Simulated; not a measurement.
# Ca5Lu: what a guessed cell relaxes into, part 2 of 2

Aim: relax a trial structure of Ca5Lu and see where it ends.

DFT PBE, scalar-relativistic, plane waves, PAW.

**4. Final relaxation**

The end of the coarse run is made exact in the group found at a tolerance of 0.06 Å and reduced to its primitive cell.

Input file input.yaml:

```yaml
crystal:
  lattice:
    - [6.9589183457, 0.0, 0.0]
    - [-3.4794591728, 6.0266000702, 0.0]
    - [0.0, 0.0, 6.2664872462]
  atoms:
    - { symbol: Ca, position: [0.5, 0.0, 0.5] }
    - { symbol: Ca, position: [0.5, 0.5, 0.5] }
    - { symbol: Ca, position: [0.0, 0.5, 0.5] }
    - { symbol: Ca, position: [0.3333333333, 0.6666666667, 0.0] }
    - { symbol: Ca, position: [0.6666666667, 0.3333333333, 0.0] }
    - { symbol: Lu, position: [0.0, 0.0, 0.0] }
basis:
  ecutwfc: 420
kpoints:
  mp_grid: { grid: [6, 6, 6] }
hamiltonian:
  xc: pbe
scf:
  occupations: { method: gaussian, width: 0.1 }
output:
  forces: true
  stress: true
  eigenvalues: true
  write_density: true
  write_potential: true
  elf: true
  volumetric_format: npy
relax:
  adjacent_minimum: "off"
  f_tol: 0.01
  max_steps: 80
  cell: { stress_tol: 0.05 }
```

Started as:

```console
$ dft run input.yaml --threads 1 --pin off --max-ram 2560MiB --backend cpu --events-out ev --progress --plain --runs-dir out
```

Output (excerpt; [...] marks lines left out):

```text
Warning: RAYON_NUM_THREADS=1 ignored (pool sized by the plan → 1); use --threads N
[...]
Pseudopotentials: kind: paw
Pseudopotential: Ca, paw, valence charge 10, recommended cutoff 420 eV (normal), Ca.paw
Pseudopotential: Lu, paw, valence charge 25, recommended cutoff 420 eV (normal), Lu.paw
Functional definition: PBE
[...]
Crystal: 6 atoms, lattice volume = 262.808 Å³
Basis set: ecut = 420 eV, 5163 PW (Γ), exchange–correlation on 96×96×90 points (8 copies of the dense FFT grid, shifted against one another)
Bands: 45, of which v1, the nominal top of the filled ones, is band 38 counted from 1 (37 counted from 0)
Symmetry: 24 space group operations
Space group: P6/mmm (ITA 191), of the structure as read, at distance tolerance 6.4e-5 Å
k-points: 28 of 216
[...]
SCF iter   1: F=—  HF=-23814.345477 eV  |F-HF|=—  |Δ(HF+E_count)|=         —  Δρ=3.26e-3  dr2=1.53e-1  ethr=1.77e-3  ⟨swp⟩=12.0  Hψ=5928  notcnv=0
[...]
--- Band table (eV; the first three rows and the last of 28) ---
[...]
--- Relaxed structure (3 steps of the walk, 3 accepted, 1 SCFs on fresh bases) ---
  F+E_penalty+E_count = -23814.33781050 eV   max|allowed force component| = 9.059e-18 eV/Å   (the final SCF, on the basis selected at the relaxed cell)
  cell:  # Å, volume = 260.3647 Å³
    - [6.922991396236826, -2.8718453625878524e-11, -2.2161343812758627e-30]
    - [-3.461495698093542, 5.995486419336551, 4.627591958019594e-19]
    - [3.7683267253224814e-34, 4.811791996747641e-19, 6.272834905932495]
  atoms:
    - { symbol: Ca, position: [0.5, -5.526772790895025e-28, 0.5000000000000001] }
    - { symbol: Ca, position: [0.5, 0.5000000000000001, 0.5000000000000001] }
    - { symbol: Ca, position: [-2.0064226904116074e-20, 0.5000000000000001, 0.5000000000000001] }
    - { symbol: Ca, position: [0.33333333333333326, 0.6666666666666669, 1.023150282955719e-34] }
    - { symbol: Ca, position: [0.6666666666666667, 0.33333333333333337, -9.328723168125674e-35] }
    - { symbol: Lu, position: [5.5254465224631185e-36, 2.474460289669926e-35, 5.795634610449096e-70] }
```

Run time: 86 s. Hardware: 1 thread of Arm Neoverse V2, shared host; peak memory 0.59 GiB.

The steps of the relaxation:

```csv
step,E - E(step 1) (eV/cell),largest force component (eV/Å),pressure (GPa),volume (Å³)
1,0.0000,0.0000,-0.14,262.81
2,-0.0010,0.0000,-0.07,261.74
3,-0.0016,0.0000,0.01,260.36
4,-0.0015,0.0000,0.01,260.36
```

Step 1 is the start. Step 4 repeats the geometry before it on a plane-wave basis chosen anew for that cell, so its energy need not be comparable with the rows above.

|  | before | after | change |
| --- | --- | --- | --- |
| a (Å) | 6.959 | 6.923 | -0.5 % |
| b (Å) | 6.959 | 6.923 | -0.5 % |
| c (Å) | 6.266 | 6.273 | +0.1 % |
| volume (Å³/atom) | 43.80 | 43.39 | -0.9 % |
| shortest distance (Å) | 3.479 | 3.461 | -0.5 % |
| space group (0.01 Å) | P6/mmm | P6/mmm | same |

Forces and stress were held to the start's 24 operations: a distortion of lower symmetry was not tested.

Density in a lattice plane of the grid's cell (edges 6.92 and 6.92 Å, at 0.000 of the third edge), which holds Ca and Lu.

Ten even steps from ' ' (0.05 e/Å³) to '@' (47.56 e/Å³):
```
==::                                        ::==
                                            ....
                                                
                                                
                                                
                ....                            
              ......                            
              ..                                
                                                
                                                
                                                
                                  ..            
                              ......            
                              ....              
                                                
                                                
                                                
  ....                                          
====::                                        ::
@@**..                                      ..**
```
Columns run along the first of these edges and rows up along the second, over one cell in 24 and 20 even steps from the bottom left corner. Atoms in the plane (fractional): Ca at (0.33, 0.67), Ca at (0.67, 0.33), Lu at (0.00, 0.00).

ELF in the same plane.

Values, 12 rows by 12 columns:
```
0.85 0.32 0.15 0.46 0.25 0.09 0.09 0.25 0.46 0.15 0.32 0.85
0.15 0.15 0.39 0.10 0.15 0.40 0.13 0.10 0.39 0.15 0.14 0.32
0.31 0.46 0.10 0.41 0.85 0.86 0.39 0.10 0.46 0.31 0.15 0.15
0.53 0.25 0.15 0.85 0.76 0.85 0.17 0.25 0.53 0.46 0.39 0.46
0.43 0.09 0.40 0.86 0.85 0.40 0.10 0.40 0.25 0.10 0.10 0.25
0.34 0.09 0.13 0.39 0.17 0.10 0.32 0.10 0.17 0.39 0.13 0.09
0.43 0.25 0.10 0.10 0.25 0.40 0.10 0.40 0.85 0.86 0.40 0.09
0.53 0.46 0.39 0.46 0.53 0.25 0.17 0.85 0.76 0.85 0.15 0.25
0.31 0.15 0.15 0.31 0.46 0.10 0.39 0.86 0.85 0.41 0.10 0.46
0.15 0.32 0.14 0.15 0.39 0.10 0.13 0.40 0.15 0.10 0.39 0.15
0.85 0.85 0.32 0.15 0.46 0.25 0.09 0.09 0.25 0.46 0.15 0.32
0.80 0.85 0.15 0.31 0.53 0.43 0.34 0.43 0.53 0.31 0.15 0.85
```
Columns run along the first of these edges and rows up along the second, over one cell in 12 and 12 even steps from the bottom left corner. Atoms in the plane (fractional): Ca at (0.33, 0.67), Ca at (0.67, 0.33), Lu at (0.00, 0.00).

Both are smooth fields of the valence electrons: close to the nuclei they are not physical.

The highest ELF values outside the cores: 0.70 between the atoms, 2.1 Å from Ca.

**5. Summary of results**

This closing draws on all 2 parts. Changes of volume or cell count from the first structure of part 1.

| quantity | value |
| --- | --- |
| symmetry at the end (tolerance 0.05 Å) | space group P6/mmm (No. 191) |
| conventional cell | a = 6.923 Å, b = 6.923 Å, c = 6.273 Å, α = 90.00°, β = 90.00°, γ = 120.00° |
| volume | 43.39 Å³/atom |
| energy over the elements | +0.40 eV/atom |
| gap on the mesh | none (metal) |

The space group P6/mmm (No. 191) is kept, and the volume per atom grows by 63.0 % from the first guess. With a positive formation energy it can't be a ground state. No finished test with a distortion of lower symmetry is shown, so the end may be a saddle point. Spin-orbit coupling is left out for Lu.
